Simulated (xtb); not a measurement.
# C2H8AlBO (SMILES [BH2][AlH][CH2]OC) at GFN2-xTB

We compute a structure relaxation of C2H8AlBO. 

The calculation is run with xtb 6.7.1.

1 further run of the same task is left out (set aside as unsound or not needed).

**1. The structure to begin with**

The species is C2H8AlBO (13 atoms), meant as a singlet with charge 0. SMILES: `[BH2][AlH][CH2]OC`. All atoms were displaced at random from a relaxed shape. The run starts from this shape.

Bond lengths: B1–Al2 2.014 Å, Al2–C3 1.970 Å, C3–O4 1.521 Å, O4–C5 1.497 Å, B1–H6 1.132 Å, B1–H7 1.226 Å, Al2–H8 1.523 Å, C3–H9 1.070 Å, C3–H10 1.117 Å, C5–H11 1.107 Å, C5–H12 1.186 Å, C5–H13 1.032 Å. Some angles: B1–Al2–C3 112.4°, Al2–C3–O4 109.4°, C3–O4–C5 109.8°, B1–Al2–H8 132.4°, C3–Al2–H8 114.9°, Al2–B1–H6 123.8°, Al2–B1–H7 122.7°, Al2–C3–H9 120.4°, Al2–C3–H10 119.8°, O4–C3–H9 102.4°.

**2. A geometry optimisation at GFN2-xTB**

Input file xcontrol:

```
$opt
   engine=inertial
$end
```

Input file start.xyz:

```xyz
13
start
B     -1.62014000     0.95200000    -0.28888000
Al    -0.80412000     0.29981000     1.43332000
C      0.92326000    -0.60309000     1.14904000
O      1.57158000    -0.06728000    -0.11823000
C      0.67509000    -0.31786000    -1.29048000
H     -1.41830000     1.97218000    -0.73515000
H     -2.30575000     0.23615000    -1.01042000
H     -1.32500000     0.25155000     2.86379000
H      0.96316000    -1.66169000     0.99853000
H      1.79374000    -0.35651000     1.80452000
H      1.12508000     0.12644000    -2.19890000
H     -0.19043000     0.49033000    -1.23190000
H      0.25891000    -1.25512000    -1.40156000
```

Run with:

```bash
xtb start.xyz -I xcontrol --gfn 2 -o normal > run.log
```

Log:

```text
* xtb version 6.7.1
[...]
          :  # basis functions                  34          :
[...]
          :  # electrons                        28          :
[...]
          :  Hamiltonian                  GFN2-xTB          :
[...]
          :  net charge                          0          :
          :  unpaired electrons                  0          :
[...]
   *** convergence criteria satisfied after 15 iterations ***
[...]
   *** GEOMETRY OPTIMIZATION CONVERGED AFTER 96 CYCLES ***
[...]
   *** convergence criteria satisfied after 3 iterations ***
[...]
         ::                     SUMMARY                     ::
         :::::::::::::::::::::::::::::::::::::::::::::::::::::
         :: total energy             -14.643583981048 Eh    ::
         :: gradient norm              0.000618007734 Eh/a0 ::
         :: HOMO-LUMO gap              2.122431229508 eV    ::
         ::.................................................::
         :: SCC energy               -14.774354408667 Eh    ::
         :: -> isotropic ES            0.055483474486 Eh    ::
         :: -> anisotropic ES          0.003752211913 Eh    ::
         :: -> anisotropic XC         -0.006916438134 Eh    ::
         :: -> dispersion             -0.006839585703 Eh    ::
         :: repulsion energy           0.130770427619 Eh    ::
         :: add. restraining           0.000000000000 Eh    ::
         :: total charge               0.000000000000 e     ::
         :::::::::::::::::::::::::::::::::::::::::::::::::::::
[...]
        14        2.0000           -0.3496924              -9.5156 (HOMO)
        15                         -0.2716945              -7.3932 (LUMO)
[...]
     #   Z          covCN         q      C6AA      α(0)
     1   5 B        2.790     0.131    19.314     7.346
     2  13 Al       2.622     0.266    96.335    20.051
     3   6 C        3.548    -0.065    22.833     6.990
     4   8 O        1.706    -0.310    19.159     5.910
     5   6 C        3.655     0.054    19.964     6.414
     6   1 H        0.934    -0.070     4.604     3.355
     7   1 H        0.934    -0.073     4.714     3.395
     8   1 H        0.879    -0.188     9.963     4.941
     9   1 H        0.922     0.024     2.672     2.556
    10   1 H        0.923     0.057     2.234     2.337
    11   1 H        0.924     0.061     2.187     2.312
    12   1 H        0.942     0.077     2.006     2.214
    13   1 H        0.923     0.035     2.513     2.479
[...]
molecular dipole:
                 x           y           z       tot (Debye)
 q only:       -0.492      -0.044      -0.598
   full:       -0.311      -0.187      -0.948       2.580
molecular quadrupole (traceless):
[...]
          | TOTAL ENERGY              -14.643583981048 Eh   |
          | GRADIENT NORM               0.000618007734 Eh/α |
          | HOMO-LUMO GAP               2.122431229508 eV   |
           -------------------------------------------------
[...]
```

Standard error:

```text
normal termination of xtb
```

It took 1.2 s on 1 thread of Intel Xeon at 2.50GHz (Skylake/Cascade Lake), shared host.

The path in brief:

```tsv
step	energy from the first frame kept (eV)
0	0.0000
4	-0.3682
8	-0.5942
12	-0.6102
16	-0.6445
20	-0.6845
24	-0.7116
28	-0.7388
32	-0.7505
36	-0.7613
40	-0.7776
44	-0.7822
48	-0.7843
52	-0.7869
56	-0.7890
60	-0.7896
64	-0.7900
68	-0.7905
72	-0.7908
76	-0.7911
80	-0.7915
84	-0.7922
88	-0.7933
92	-0.7944
96	-0.7950
```

After the run. Bond lengths: B1–Al2 2.056 Å, Al2–C3 2.042 Å, C3–O4 1.451 Å, O4–C5 1.376 Å, B1–H6 1.183 Å, B1–H7 1.184 Å, Al2–H8 1.557 Å, C3–H9 1.110 Å, C3–H10 1.102 Å, C5–H11 1.091 Å, C5–H12 1.131 Å, C5–H13 1.100 Å. Some angles: B1–Al2–C3 113.3°, Al2–C3–O4 108.3°, C3–O4–C5 112.7°, B1–Al2–H8 139.4°, C3–Al2–H8 107.2°, Al2–B1–H6 123.2°, Al2–B1–H7 122.9°, Al2–C3–H9 118.2°, Al2–C3–H10 112.7°, O4–C3–H9 107.6°.

**3. Summary of results**

At GFN2-xTB:

| quantity | value |
| --- | --- |
| total energy at the end | -14.64358 Eh |
| dipole moment | 2.58 D |
| HOMO energy | -9.52 eV |
| LUMO energy | -7.39 eV |
| HOMO–LUMO gap | 2.12 eV |
| dispersion energy | -17.96 kJ/mol |
| mean polarisability (D4 model) | 70.3 bohr³ |

In words: At the final geometry: Bond lengths: B1–Al2 2.056 Å, Al2–C3 2.042 Å, C3–O4 1.451 Å, O4–C5 1.376 Å, B1–H6 1.183 Å, B1–H7 1.184 Å, Al2–H8 1.557 Å, C3–H9 1.110 Å, C3–H10 1.102 Å, C5–H11 1.091 Å, C5–H12 1.131 Å, C5–H13 1.100 Å. Some angles: B1–Al2–C3 113.3°, Al2–C3–O4 108.3°, C3–O4–C5 112.7°, B1–Al2–H8 139.4°, C3–Al2–H8 107.2°, Al2–B1–H6 123.2°, Al2–B1–H7 122.9°, Al2–C3–H9 118.2°, Al2–C3–H10 112.7°, O4–C3–H9 107.6°. The optimisation took 96 steps and changed the energy by -0.795 eV. Mulliken charges run from -0.31 on O4 to +0.27 on Al2.
